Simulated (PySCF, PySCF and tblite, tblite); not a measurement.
# C4H3NO2: a path driven as rotation about a bond, and NMR exchange

How fast is rotation about a bond in C4H3NO2 (`N#C/C(C=O)=C/O`), and when do the exchanging lines merge?

Programs: PySCF 2.14.0 with density-fitted response routines of our own, and tblite 0.8.0. All values are computed, except where a source is named. Atoms count from 0 throughout.

## Step 1: The starting structure

10 atoms, charge 0, multiplicity 1; geometry from: force field or distance geometry start.

Bonds of the start (Å): C1–C2 1.40, C2–C3 1.49, C2–C5 1.35, C3–H7 1.11, C3–O4 1.22, C5–H8 1.09, C5–O6 1.37, N0–C1 1.18, O6–H9 0.98.

## Step 2: GFN2-xTB relaxation, start minimum

What the job is given:

```
{"job": {"xc": "GFN2-xTB", "basis": "xTB", "kind": "relax"}, "charge": 0, "multiplicity": 1}
N      2.783800    -1.119100     0.142300
C      1.690300    -0.693000     0.074300
C      0.394000    -0.164700     0.020700
C      0.209900     1.298500     0.240100
O     -0.889300     1.836900     0.217100
C     -0.684300    -0.935900    -0.250000
O     -1.986000    -0.518800    -0.338900
H      1.140800     1.861000     0.464200
H     -0.614400    -2.007500    -0.424900
H     -2.035800     0.447300    -0.167500
```

Launch:

```sh
$ OMP_NUM_THREADS=1 python ens_run.py task.json out
```

The driver reads the study from task.json and runs its stages one after another.

Standard output:

```text
step      E/eV     max force
  0    -573.15523    3.545
  1    -572.89644   12.572
  2    -573.28637    1.627
  3    -573.30118    0.918
  4    -573.31796    0.251
  5    -573.32212    0.250
  6    -573.32640    0.238
  7    -573.32932    0.192
  8    -573.33238    0.163
  9    -573.33504    0.210
 10    -573.33629    0.117
 11    -573.33686    0.088
 12    -573.33737    0.083
 13    -573.33798    0.111
 14    -573.33848    0.086
 15    -573.33883    0.087
 16    -573.33910    0.070
 17    -573.33934    0.064
 18    -573.33948    0.046
 19    -573.33954    0.021
 20    -573.33957    0.017
 21    -573.33959    0.017
 22    -573.33960    0.011
 23    -573.33961    0.004
 24    -573.33961    0.004
 25    -573.33961    0.004
 26    -573.33961    0.002
```

Gain 0.184 eV; displacement 0.05 Å root mean square.

## Step 3: Relaxed scan, rotation

What the job is given:

```
{"job": {"xc": "GFN2-xTB", "basis": "xTB", "coordinate": [["t", [2, 5, 6, 9], 0.5], ["t", [8, 5, 6, 9], 0.5]], "kind": "drive"}, "charge": 0, "multiplicity": 1}
N      2.742398    -1.111153     0.134958
C      1.677132    -0.692572     0.079412
C      0.377200    -0.150123     0.017014
C      0.187457     1.269759     0.242610
O     -0.905266     1.812374     0.205536
C     -0.708880    -0.940751    -0.252968
O     -1.932741    -0.504566    -0.324749
H      1.099718     1.846876     0.453648
H     -0.598328    -2.007250    -0.426555
H     -1.929808     0.482060    -0.151434
```

Standard output:

```text
point  coordinate     E/eV
  0    -75.900     -573.29287
  1    -61.500     -573.16038
  2    -46.700     -572.97368
  3    -31.600     -572.77939
  4    -16.000     -572.62409
  5     -0.300     -572.54296
  6     15.300     -572.54664
  7     30.700     -572.60897
  8     45.700     -572.69183
  9     60.600     -572.76606
 10     75.300     -572.81458
 11     90.000     -572.83138
```

The highest point is number 5, 17.3 kcal/mol above the first.

## Step 4: Nudged elastic band, leg 1

The job, as its differences from that of step 3:

```diff
@@ -1,2 +1,2 @@
-{"job": {"xc": "GFN2-xTB", "basis": "xTB", "coordinate": [["t", [2, 5, 6, 9], 0.5], ["t", [8, 5, 6, 9], 0.5]], "kind": "drive"}, "charge": 0, "multiplicity": 1}
+{"job": {"xc": "GFN2-xTB", "basis": "xTB", "kind": "neb"}, "charge": 0, "multiplicity": 1}
 N      2.742398    -1.111153     0.134958
```

Standard output:

```text
image   E - E0 / eV
  0       0.0000
  1       0.0722
  2       0.3509
  3       0.8046
  4       0.7265
  5       0.5648
  6       0.5077
```

The highest point is number 3, 18.6 kcal/mol above the first.

## Step 5: Saddle search, leg 1

What the job is given:

```
{"job": {"xc": "GFN2-xTB", "basis": "xTB", "kind": "saddle"}, "charge": 0, "multiplicity": 1}
N      2.718523    -1.122284    -0.023473
C      1.665369    -0.672675     0.013735
C      0.378816    -0.087286     0.068543
C      0.317741     1.365262     0.355485
O     -0.651403     2.053274     0.189901
C     -0.716425    -0.844794    -0.159489
O     -1.972489    -0.414322     0.029234
H      1.277319     1.780362     0.716909
H     -0.591028    -1.900452    -0.410870
H     -2.426423    -0.157085    -0.779975
```

Standard output:

```text
step      E/eV     max force
  0    -572.53505   0.0558
  1    -572.53547   0.0164
  2    -572.53548   0.0000
lowest wavenumbers (cm-1): -662.7 97.5 151.4 171.7 173.8 319.2
```

Point group C1; 1 imaginary mode, 663i cm⁻¹, carried by H9. Steps downhill from it reached both ends.

## Step 6: DFT refinement, start: PBE0-D3(BJ)/def2-SVP

What the job is given:

```
{"job": {"xc": "PBE0", "basis": "def2-SVP", "kind": "refine"}, "charge": 0, "multiplicity": 1}
N      2.742398    -1.111153     0.134958
C      1.677132    -0.692572     0.079412
C      0.377200    -0.150123     0.017014
C      0.187457     1.269759     0.242610
O     -0.905266     1.812374     0.205536
C     -0.708880    -0.940751    -0.252968
O     -1.932741    -0.504566    -0.324749
H      1.099718     1.846876     0.453648
H     -0.598328    -2.007250    -0.426555
H     -1.929808     0.482060    -0.151434
```

Standard output:

```text
step      E/eV     max force
  0     -9761.62899   1.8932
  1     -9761.68038   0.1359
  2     -9761.68130   0.0622
  3     -9761.68141   0.0081
```

Wall time 43 s (1 thread of Arm Neoverse N1, shared host); peak memory 0.56 GiB.

Gain 0.052 eV; displacement 0.05 Å root mean square.

DFT refinement, saddle of leg 1: PBE0-D3(BJ)/def2-SVP:

What the job is given:

```
{"job": {"xc": "PBE0", "basis": "def2-SVP", "kind": "refine"}, "charge": 0, "multiplicity": 1}
N      2.724241    -1.116947    -0.039082
C      1.669405    -0.672885     0.009324
C      0.382168    -0.091793     0.070635
C      0.312259     1.360746     0.354908
O     -0.655302     2.045599     0.168556
C     -0.714072    -0.848301    -0.152773
O     -1.968302    -0.409536     0.030567
H      1.261930     1.777678     0.737329
H     -0.602803    -1.906161    -0.398842
H     -2.409525    -0.138400    -0.780621
```

Standard output:

```text
step      E/eV     max force
  0     -9760.66155   1.8851
  1     -9760.69110   0.3005
  2     -9760.69182   0.1027
  3     -9760.69244   0.0551
  4     -9760.69245   0.0458
  5     -9760.69251   0.0037
```

Run time: 66 s. Hardware: 1 thread of Arm Neoverse N1, shared host; peak memory 0.56 GiB.

Gain 0.031 eV; displacement 0.03 Å root mean square.

**DFT refinement, end: PBE0-D3(BJ)/def2-SVP**

What the job is given:

```
{"job": {"xc": "PBE0", "basis": "def2-SVP", "kind": "refine"}, "charge": 0, "multiplicity": 1}
N      2.663019    -1.200635     0.073205
C      1.642326    -0.679194     0.058012
C      0.398582    -0.011741     0.048669
C      0.392792     1.417968     0.401901
O     -0.580336     2.121218     0.437662
C     -0.717536    -0.711355    -0.280094
O     -1.923284    -0.169326    -0.313838
H      1.401964     1.804569     0.641209
H     -0.618572    -1.766584    -0.527351
H     -2.613470    -0.796231    -0.561010
```

Standard output:

```text
step      E/eV     max force
  0     -9760.98865   1.8714
  1     -9761.02358   0.1188
  2     -9761.02392   0.0569
  3     -9761.02403   0.0073
```

It took 45 s on 1 thread of Arm Neoverse N1, shared host; peak memory 0.56 GiB.

The energy fell by 0.035 eV, and the atoms moved 0.03 Å (root mean square).

## Step 7: Shieldings, start: B3LYP/pcSseg-1

What the job is given:

```
{"job": {"kind": "nmr", "xc": "B3LYP", "basis": "pcSseg-1", "pop": false}, "charge": 0, "multiplicity": 1}
N      2.768926    -1.144552     0.132315
C      1.694959    -0.708365     0.078675
C      0.386793    -0.153368     0.017564
C      0.163418     1.260406     0.238009
O     -0.959295     1.760980     0.189505
C     -0.718709    -0.942474    -0.254503
O     -1.917244    -0.471259    -0.316861
H      1.046888     1.895143     0.456147
H     -0.625478    -2.021244    -0.432299
H     -1.831375     0.529387    -0.131081
```

Standard output:

```text
coarse grid: 9440 points
cycle   1  E = -359.1035219026  dE =  1.292e+00  |g| = 1.005e+00  |ddm| = 3.144e+00
cycle   2  E = -358.2054938102  dE =  8.980e-01  |g| = 2.324e+00  |ddm| = 3.241e+00
cycle   3  E = -359.2838681777  dE = -1.078e+00  |g| = 2.476e-01  |ddm| = 2.631e+00
cycle   4  E = -359.2939627399  dE = -1.009e-02  |g| = 1.375e-01  |ddm| = 2.760e-01
cycle   5  E = -359.2972411101  dE = -3.278e-03  |g| = 5.308e-02  |ddm| = 1.259e-01
cycle   6  E = -359.2978136237  dE = -5.725e-04  |g| = 1.583e-02  |ddm| = 5.310e-02
cycle   7  E = -359.2978623167  dE = -4.869e-05  |g| = 4.591e-03  |ddm| = 1.307e-02
cycle   8  E = -359.2978659063  dE = -3.590e-06  |g| = 1.512e-03  |ddm| = 3.870e-03
final grid: 94360 points
cycle   9  E = -359.3700716950  dE = -2.581e-05  |g| = 5.266e-03  |ddm| = 2.273e-02
cycle  10  E = -359.3700559480  dE =  1.575e-05  |g| = 1.025e-02  |ddm| = 1.234e-02
cycle  11  E = -359.3700770337  dE = -2.109e-05  |g| = 1.337e-03  |ddm| = 8.856e-03
cycle  12  E = -359.3700773259  dE = -2.922e-07  |g| = 5.497e-04  |ddm| = 1.362e-03
cycle  13  E = -359.3700773828  dE = -5.689e-08  |g| = 1.577e-04  |ddm| = 4.802e-04
cycle  14  E = -359.3700773882  dE = -5.396e-09  |g| = 5.319e-05  |ddm| = 1.669e-04
cycle  15  E = -359.3700773887  dE = -5.250e-10  |g| = 1.977e-05  |ddm| = 4.760e-05
converged SCF energy = -359.3700773887

GIAO shielding tensors (ppm)
atom      isotropic    diamagn.    paramagn.     s11        s22        s33       span
  0 N      -66.614     341.831    -408.445   -252.458   -176.053    228.668    481.126
  1 C       61.551     258.087    -196.536    -51.228    -50.677    286.557    337.786
  2 C       81.590     265.308    -183.718    -21.784    116.167    150.387    172.170
  3 C      -20.852     243.091    -263.943   -105.963    -43.738     87.145    193.109
  4 O     -176.822     401.375    -578.197   -567.050   -319.938    356.522    923.572
  5 C       -9.186     246.052    -255.237   -112.252    -14.019     98.714    210.966
  6 O      106.247     392.461    -286.214    -67.614     50.681    335.674    403.288
  7 H       22.107      27.563      -5.456     19.846     21.961     24.512      4.666
  8 H       23.413      28.295      -4.882     20.925     22.655     26.658      5.733
  9 H       14.609      29.373     -14.764      1.690     13.464     28.673     26.983
```

It took 18 s on 1 thread of Arm Neoverse N1, shared host; peak memory 0.66 GiB.

This run: HOMO -7.80 eV, LUMO -2.85 eV; dipole 2.03 D.

## Step 8: Shieldings, saddle of leg 1: B3LYP/pcSseg-1

What the job is given:

```
{"job": {"kind": "nmr", "xc": "B3LYP", "basis": "pcSseg-1", "pop": false}, "charge": 0, "multiplicity": 1}
N      2.733346    -1.143887    -0.035516
C      1.667481    -0.688745     0.008938
C      0.374571    -0.083072     0.068570
C      0.312725     1.379945     0.360111
O     -0.671387     2.056989     0.230089
C     -0.725315    -0.848233    -0.148237
O     -1.970787    -0.408213     0.019239
H      1.284662     1.813818     0.700472
H     -0.603922    -1.914771    -0.394185
H     -2.401374    -0.163831    -0.809481
```

Standard output:

```text
coarse grid: 9440 points
cycle   1  E = -359.0357551600  dE =  1.262e+00  |g| = 1.076e+00  |ddm| = 3.150e+00
cycle   2  E = -357.9694151644  dE =  1.066e+00  |g| = 2.500e+00  |ddm| = 4.280e+00
cycle   3  E = -359.2470428801  dE = -1.278e+00  |g| = 2.814e-01  |ddm| = 3.528e+00
cycle   4  E = -359.2581639448  dE = -1.112e-02  |g| = 1.660e-01  |ddm| = 3.273e-01
cycle   5  E = -359.2628192145  dE = -4.655e-03  |g| = 6.378e-02  |ddm| = 1.502e-01
cycle   6  E = -359.2636076675  dE = -7.885e-04  |g| = 1.795e-02  |ddm| = 5.946e-02
cycle   7  E = -359.2636691304  dE = -6.146e-05  |g| = 5.176e-03  |ddm| = 1.585e-02
cycle   8  E = -359.2636743313  dE = -5.201e-06  |g| = 1.436e-03  |ddm| = 4.861e-03
final grid: 94360 points
cycle   9  E = -359.3375137168  dE = -1.997e-05  |g| = 5.524e-03  |ddm| = 1.759e-02
cycle  10  E = -359.3374940036  dE =  1.971e-05  |g| = 1.138e-02  |ddm| = 1.344e-02
cycle  11  E = -359.3375196531  dE = -2.565e-05  |g| = 1.584e-03  |ddm| = 1.033e-02
cycle  12  E = -359.3375201071  dE = -4.540e-07  |g| = 4.936e-04  |ddm| = 1.482e-03
cycle  13  E = -359.3375201534  dE = -4.632e-08  |g| = 1.799e-04  |ddm| = 4.576e-04
cycle  14  E = -359.3375201600  dE = -6.565e-09  |g| = 6.300e-05  |ddm| = 1.814e-04
cycle  15  E = -359.3375201609  dE = -8.719e-10  |g| = 1.959e-05  |ddm| = 6.467e-05
converged SCF energy = -359.3375201609

GIAO shielding tensors (ppm)
atom      isotropic    diamagn.    paramagn.     s11        s22        s33       span
  0 N      -68.218     341.441    -409.658   -243.677   -199.314    238.338    482.015
  1 C       59.387     258.963    -199.575    -54.060    -52.561    284.782    338.843
  2 C       61.799     265.143    -203.344    -48.047    104.093    129.352    177.400
  3 C       -8.329     240.597    -248.926   -102.104     -3.852     80.971    183.075
  4 O     -369.093     399.926    -769.018  -1021.074   -454.231    368.028   1389.102
  5 C        0.418     244.793    -244.375   -102.745      9.176     94.822    197.567
  6 O      202.914     388.247    -185.333    103.967    146.378    358.398    254.431
  7 H       21.938      26.628      -4.690     19.648     22.279     23.889      4.241
  8 H       23.888      28.950      -5.062     20.548     23.706     27.410      6.863
  9 H       28.820      30.044      -1.225     21.847     25.323     39.288     17.441
```

Run time: 18 s. Hardware: 1 thread of Arm Neoverse N1, shared host; peak memory 0.66 GiB.

Key values: HOMO -7.76 eV, LUMO -2.92 eV; dipole 3.18 D.

## Step 9: Shieldings, end: B3LYP/pcSseg-1

What the job is given:

```
{"job": {"kind": "nmr", "xc": "B3LYP", "basis": "pcSseg-1", "pop": false}, "charge": 0, "multiplicity": 1}
N      2.668508    -1.232340     0.064829
C      1.639793    -0.695227     0.053932
C      0.392953    -0.001336     0.051322
C      0.395793     1.438811     0.407623
O     -0.581681     2.139114     0.442263
C     -0.728867    -0.702022    -0.278289
O     -1.932506    -0.171864    -0.315020
H      1.412777     1.835550     0.649600
H     -0.637650    -1.766748    -0.528653
H     -2.583634    -0.835251    -0.569242
```

Standard output:

```text
coarse grid: 9440 points
cycle   1  E = -359.0491297723  dE =  1.278e+00  |g| = 1.062e+00  |ddm| = 3.176e+00
cycle   2  E = -357.9903074795  dE =  1.059e+00  |g| = 2.480e+00  |ddm| = 4.610e+00
cycle   3  E = -359.2599886858  dE = -1.270e+00  |g| = 2.651e-01  |ddm| = 3.840e+00
cycle   4  E = -359.2697254011  dE = -9.737e-03  |g| = 1.650e-01  |ddm| = 3.322e-01
cycle   5  E = -359.2745726486  dE = -4.847e-03  |g| = 5.951e-02  |ddm| = 1.421e-01
cycle   6  E = -359.2752488817  dE = -6.762e-04  |g| = 1.889e-02  |ddm| = 5.926e-02
cycle   7  E = -359.2753183734  dE = -6.949e-05  |g| = 5.255e-03  |ddm| = 1.487e-02
cycle   8  E = -359.2753238602  dE = -5.487e-06  |g| = 1.288e-03  |ddm| = 5.078e-03
final grid: 94360 points
cycle   9  E = -359.3488707717  dE = -1.926e-05  |g| = 5.565e-03  |ddm| = 1.705e-02
cycle  10  E = -359.3488513266  dE =  1.945e-05  |g| = 1.141e-02  |ddm| = 1.401e-02
cycle  11  E = -359.3488767002  dE = -2.537e-05  |g| = 1.684e-03  |ddm| = 1.090e-02
cycle  12  E = -359.3488772272  dE = -5.269e-07  |g| = 4.597e-04  |ddm| = 1.587e-03
cycle  13  E = -359.3488772633  dE = -3.610e-08  |g| = 1.999e-04  |ddm| = 4.570e-04
cycle  14  E = -359.3488772717  dE = -8.421e-09  |g| = 5.441e-05  |ddm| = 1.942e-04
cycle  15  E = -359.3488772723  dE = -6.398e-10  |g| = 1.548e-05  |ddm| = 5.482e-05
converged SCF energy = -359.3488772723

GIAO shielding tensors (ppm)
atom      isotropic    diamagn.    paramagn.     s11        s22        s33       span
  0 N      -60.749     341.749    -402.498   -243.911   -181.809    243.473    487.384
  1 C       58.567     258.532    -199.965    -54.750    -53.552    284.004    338.754
  2 C       78.020     263.266    -185.246    -15.975    117.249    132.787    148.762
  3 C       -6.775     239.599    -246.374   -100.255     -1.639     81.570    181.825
  4 O     -357.886     399.658    -757.544  -1004.673   -438.015    369.029   1373.702
  5 C        8.635     248.626    -239.991    -83.914      7.233    102.587    186.501
  6 O      150.267     386.078    -235.811     17.396    153.816    279.589    262.193
  7 H       21.958      26.353      -4.395     19.626     22.102     24.147      4.521
  8 H       24.239      30.081      -5.842     21.000     23.714     28.002      7.002
  9 H       25.915      28.711      -2.796     20.573     23.743     33.430     12.856
```

It took 17 s on 1 thread of Arm Neoverse N1, shared host; peak memory 0.66 GiB.

This run: HOMO -7.52 eV, LUMO -2.50 eV; dipole 4.77 D.

## Step 10: Barriers, rates and exchange

What the job is given:

```
{"job": {"smiles": "N#CC(C=O)=CO", "charge": 0, "mult": 1, "motion": "rotation", "what": "enol ether", "atoms": [5, 6], "drives": [{"terms": [["t", [2, 5, 6, 9], 0.5], ["t", [8, 5, 6, 9], 0.5]], "by": 180, "n": 12}], "study": "path", "level": {"kind": "nmr", "xc": "B3LYP", "basis": "pcSseg-1"}, "fields": [600, 700, 900], "first": 1, "seed": 809, "refine": {"xc": "PBE0", "basis": "def2-SVP"}, "kind": "path"}, "charge": 0, "multiplicity": 1}
N      2.742398    -1.111153     0.134958
C      1.677132    -0.692572     0.079412
C      0.377200    -0.150123     0.017014
C      0.187457     1.269759     0.242610
O     -0.905266     1.812374     0.205536
C     -0.708880    -0.940751    -0.252968
O     -1.932741    -0.504566    -0.324749
H      1.099718     1.846876     0.453648
H     -0.598328    -2.007250    -0.426555
H     -1.929808     0.482060    -0.151434
```

Standard output:

```text
stationary points (kcal/mol above the start)
  n  kind          group   xTB      DFT    lowest mode
  0  minimum      Cs       0.00     0.00     151.6
  1  saddle       C1      18.54    20.72    -662.7
  2  minimum      Cs      11.71    13.70     109.5

GFN2-xTB energies: T/K, barrier G, reaction G (kcal/mol), k forward, k back (1/s)
 150.00    17.09    11.30   7.84e-13    2.3e+04
 200.00    17.00    11.19   2.23e-06   3.79e+06
 250.00    16.90    11.07     0.0176   8.36e+07
 298.15    16.80    10.94          6   6.26e+08
 350.00    16.70    10.79        543   2.97e+09
 400.00    16.61    10.64    1.4e+04   9.16e+09
 500.00    16.44    10.34   1.35e+06   4.48e+10

PBE0-D3(BJ)/def2-SVP energies: T/K, barrier G, reaction G (kcal/mol), k forward, k back (1/s)
 150.00    21.35    14.75   4.85e-19   1.52e+03
 200.00    21.26    14.64   4.93e-11   4.94e+05
 250.00    21.16    14.52   3.33e-06   1.64e+07
 298.15    21.06    14.39    0.00452   1.59e+08
 350.00    20.96    14.24       1.19   9.27e+08
 400.00    20.87    14.10       65.8   3.31e+09
 500.00    20.70    13.79   1.86e+04   1.98e+10

B3LYP/pcSseg-1 + D3(BJ) energies: T/K, barrier G, reaction G (kcal/mol), k forward, k back (1/s)
 150.00    19.27    13.30   5.28e-16   1.24e+04
 200.00    19.17    13.19   9.34e-09   2.39e+06
 250.00    19.07    13.06   0.000221   5.77e+07
 298.15    18.98    12.93      0.152   4.59e+08
 350.00    18.88    12.78       23.7   2.28e+09
 400.00    18.79    12.64        906   7.27e+09
 500.00    18.62    12.33   1.51e+05   3.72e+10
```

Barriers by level (kcal/mol; entropies in cal/(mol K)). Zero-point and thermal terms come from xTB in every row. ΔG‡ leaves symmetry out; the rate counts equivalent paths (a factor of 2); effective ΔG‡, where given, is the barrier that would give that rate by Eyring's equation alone:

```
                  level    ΔE‡  with zero-point    ΔH‡  ΔS‡  ΔG‡ (298 K)  ΔE of reaction  k at 298 K (1/s)  effective ΔG‡
               GFN2-xTB  18.54            17.27  17.54  2.5        16.80           11.71                 6          16.39
   PBE0-D3(BJ)/def2-SVP  22.80            21.53  21.80  2.5        21.06           15.16            0.0045          20.65
B3LYP/pcSseg-1 + D3(BJ)  20.72            19.44  19.72  2.5        18.98           13.70              0.15          18.57
```

Sites that the driver pairs across this motion, and where their lines would merge (no couplings; faster rotations or exchange between molecules can average them sooner):

```
nucleus        sites: shielding (ppm)  proton frequency (MHz)  spread (Hz)  coalescence (K)  lines at 298 K
    17O  O4: -176.8; O4 (end): -357.9                     900        22100        not given               –
     1H    H9: 14.61; H9 (end): 25.92                     900        10176        not given               –
    17O    O6: 106.2; O6 (end): 150.3                     900         5373        not given               –
    13C       C5: -9.2; C5 (end): 8.6                     900         4034        not given               –
    13C     C3: -20.9; C3 (end): -6.8                     900         3186        not given               –
    13C      C2: 81.6; C2 (end): 78.0                     900          808        not given               –
     1H    H8: 23.41; H8 (end): 24.24                     900          744        not given               –
    13C      C1: 61.6; C1 (end): 58.6                     900          675        not given               –
```

Not given: the driver skips coalescence where one form holds under 8 % at the temperature found.

Rows that set an atom against itself at the end compare its shielding in the two forms.

Lines of quadrupolar nuclei are broad, so their coalescence could hardly be seen.

## Step 11: Outcome

```
                         quantity                               value
barrier (B3LYP/pcSseg-1 + D3(BJ))  ΔE‡ 20.7, ΔG‡(298 K) 19.0 kcal/mol
               barrier (GFN2-xTB)                   ΔE‡ 18.5 kcal/mol
                    rate at 298 K                            0.15 s⁻¹
                  end of the path        13.7 kcal/mol from the start
```

What this shows: The barrier is 20.7 kcal/mol at the DFT level (xTB: 18.5); with thermal terms and the count of paths the DFT value gives a rate of 0.15 s⁻¹ at 298 K. An error of 1.4 kcal/mol changes that rate tenfold.
